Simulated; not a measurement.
# GeBi: the cost of one run

Method: DFT PBE, scalar-relativistic, plane waves, PAW.

## (1) The structure to begin with

The structure is cubic, space group Fm-3m (No. 225). The conventional cell has a = 5.827 Å, b = 5.827 Å, c = 5.827 Å, α = 90.00°, β = 90.00°, γ = 90.00°. Around Ge (site symmetry m-3m) lie 6 Sb at 2.91 Å. Around Sb (site symmetry m-3m) lie 6 Ge at 2.91 Å.

Coordinates:

```
CELL_PARAMETERS angstrom
0.00000 2.91348 2.91348
2.91348 0.00000 2.91348
2.91348 2.91348 0.00000
ATOMIC_POSITIONS crystal
Ge 0.00000 0.00000 0.00000
Sb 0.50000 0.50000 0.50000
```

The structure comes from the Materials Project (structure only).

## (2) Substitution of an element, cell strained: Sb → Bi, first probe

The change: Bi takes all sites of Sb, and lengths are scaled by 1.021 as a first guess of the size; strain xx, yy, zz, yz, xz, xy = +2.0, +2.0, +2.0, +0.0, +0.0, +0.0 %.

input.yaml

```yaml
crystal:
  lattice:
    - [0.0, 3.0324935895, 3.0324935895]
    - [3.0324935895, 0.0, 3.0324935895]
    - [3.0324935895, 3.0324935895, 0.0]
  atoms:
    - { symbol: Ge, position: [0.0, 0.0, 0.0] }
    - { symbol: Bi, position: [0.5, 0.5, 0.5] }
basis:
  ecutwfc: 420
kpoints:
  mp_grid: { grid: [6, 6, 6] }
hamiltonian:
  xc: pbe
scf:
  occupations: { method: gaussian, width: 0.1 }
output:
  forces: true
  stress: true
  eigenvalues: true
```

Started as:

```bash
> dft run input.yaml --threads 1 --pin off --max-ram 1331MiB --backend cpu --events-out ev --progress --plain --runs-dir out
```

What time and memory should one allow on 1 thread of an x86-64 CPU, shared host?

About 1.6 s, with a peak of 0.37 GiB.
